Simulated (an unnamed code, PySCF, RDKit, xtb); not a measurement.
# CH6AlGaGe: a search for the lowest isomer, part 3 of 3

Task: start from the formula CH6AlGaGe, draw up candidate structures, narrow them down in stages, and characterise the one that lies lowest at 298.15 K.

xtb, the unnamed code and PySCF; isolated molecules.

## (20) The anion at the same geometry (PBE0/def2-TZVPD)

Input file input.yaml:

```yaml
crystal:
  periodic: [false, false, false]
  atoms:
    - {symbol: C, position_ang: [-0.224555, -1.530024, 2.862074]}
    - {symbol: Al, position_ang: [1.035237, -0.879815, 1.488587]}
    - {symbol: Ga, position_ang: [-0.181879, -0.866899, -2.937203]}
    - {symbol: Ge, position_ang: [0.316701, 0.234251, -0.602284]}
    - {symbol: H, position_ang: [-0.195053, -2.627717, 2.920110]}
    - {symbol: H, position_ang: [0.066409, -1.162659, 3.856063]}
    - {symbol: H, position_ang: [2.586745, -1.226777, 1.674858]}
    - {symbol: H, position_ang: [-0.961259, 1.097655, -0.311646]}
    - {symbol: H, position_ang: [1.385665, 1.324943, -0.965871]}
    - {symbol: H, position_ang: [-1.263889, -1.232436, 2.687020]}
basis:
  gaussian: {orbitals: def2-TZVPD}
total_charge: -1
magnetization: {spin_polarized: true, initial_magnetization: 1}
hamiltonian: {xc: {name: PBE0}}
scf: {lower_state_search: off}
```

On the command line:

```sh
$ dft run input.yaml --threads 2 --pin off --max-ram 4350MiB --events-out events.jsonl --progress --plain --runs-dir runs
```

What it wrote, cut to the lines that bear on the results:

```text
Warning: RAYON_NUM_THREADS=2 ignored (pool sized by the plan → 2); use --threads N
Functional definition: PBE0
  name "PBE0"
[...]
1624 factors; their error is unknown
[...]
mean field -116610.67567187 eV, -4285.3632893864 hartree, gradient 3.2e-6 eV, S^2 0.759465; 0 other end points of the search recorded, 0 dependent functions left out
reference -116610.67573462 eV, -4285.3632916923 hartree; 45, 44 occupied and 197, 198 virtual orbitals, 1624 factors
Total energy: -116610.67573462 eV, -4285.3632916923 hartree
Checks for a lower state left out: stability, starts, cluster_reference, orbital_swaps, neighbouring_geometries, increment
```

Run time: 20 s. Hardware: 2 threads of Arm Neoverse V2, shared host; peak memory 1.3 GiB.

Parent less the species with the added electron: 0.71 eV.

## (21) The triplet at the same geometry (PBE0/def2-TZVPD)

Input file input.yaml:

```yaml
crystal:
  periodic: [false, false, false]
  atoms:
    - symbol: C
      position_ang: [-0.224555, -1.530024, 2.862074]
    - symbol: Al
      position_ang: [1.035237, -0.879815, 1.488587]
    - symbol: Ga
      position_ang: [-0.181879, -0.866899, -2.937203]
    - symbol: Ge
      position_ang: [0.316701, 0.234251, -0.602284]
    - symbol: H
      position_ang: [-0.195053, -2.627717, 2.920110]
    - symbol: H
      position_ang: [0.066409, -1.162659, 3.856063]
    - symbol: H
      position_ang: [2.586745, -1.226777, 1.674858]
    - symbol: H
      position_ang: [-0.961259, 1.097655, -0.311646]
    - symbol: H
      position_ang: [1.385665, 1.324943, -0.965871]
    - symbol: H
      position_ang: [-1.263889, -1.232436, 2.687020]
basis:
  gaussian:
    orbitals: def2-TZVPD
magnetization:
  spin_polarized: true
  initial_magnetization: 2
hamiltonian:
  xc: {name: PBE0}
```

On the command line:

```sh
$ dft run input.yaml --threads 2 --pin off --max-ram 4350MiB --events-out events.jsonl --progress --plain --runs-dir runs
```

What it wrote, cut to the lines that bear on the results:

```text
Warning: RAYON_NUM_THREADS=2 ignored (pool sized by the plan → 2); use --threads N
[... 2 set-up lines as earlier in the session ...]
[...]
1624 factors; their error is unknown
[...]
mean field -116608.34069920 eV, -4285.2774807233 hartree, gradient 3.1e-6 eV, S^2 2.011607; 5 other end points of the search recorded, 0 dependent functions left out
reference -116608.34074923 eV, -4285.2774825620 hartree; 45, 43 occupied and 197, 199 virtual orbitals, 1624 factors
Total energy: -116608.34074923 eV, -4285.2774825620 hartree
```

It took 75 s on 2 threads of Arm Neoverse V2, shared host; peak memory 1.8 GiB.

It lies 1.63 eV above the singlet.

## (22) What came out

The summary covers parts 1 to 3.

```
                                               quantity                                                                                value
                                 lowest structure found                                                  [CH3][AlH][GeH2][Ga] ‡, singlet, C1
                                          next finalist                            [Ga][CH2][AlH][GeH3] ‡, singlet, 4.3 kcal/mol higher in G
              share at equilibrium, among the finalists                                                                               99.9 %
                                                 funnel  37 starts, 22 minima at GFN2-xTB, 19 screening runs, 3 rescued, 6 relaxed, 3 ranked
harmonic wavenumbers, lowest and highest (B3LYP/6-31G*)                                                                     27 and 3121 cm⁻¹
                    rotational constants, same geometry                                                        0.1571, 0.02355, 0.02185 cm⁻¹
                        dipole moment (PBE0/def2-TZVPD)                                                                               1.79 D
                          HOMO energy (PBE0/def2-TZVPD)                                                                             -5.53 eV
                          LUMO energy (PBE0/def2-TZVPD)                                                                             -2.10 eV
                        HOMO–LUMO gap (PBE0/def2-TZVPD)                                                                              3.43 eV
             lowest excitation (TD-CAM-B3LYP/def2-SVPD)                                                                  2.23 eV (f = 0.007)
           strongest of the states computed, same level                                                                  5.25 eV (f = 0.592)
    lowest triplet excitation, same level, Tamm-Dancoff                                                                              1.60 eV
                             vertical ionisation energy                                                                              7.20 eV
                             vertical electron affinity                                                                              0.71 eV
                          vertical triplet less singlet                                                                             +1.63 eV
```

What this shows: The lowest structure found is `[CH3][AlH][GeH2][Ga]` ‡. Among the finalists first place is clear (4.3 kcal/mol); structures outside the list aren't covered. B3LYP/6-31G*, HF/def2-SVP and MP2/def2-SVP already put its bonding pattern lowest among the structures in one piece. Lowest found is not proven lowest: the search is finite, and each finalist counts with one conformer. Patterns outside the rules of the enumeration were met only by chance. The lowest isomer need not be the one that is made and kept in a bottle, which depends on barriers.

‡ marks the bonded skeleton alone, with all bonds drawn single: no Lewis structure was assigned that passes a check against the bond lengths.
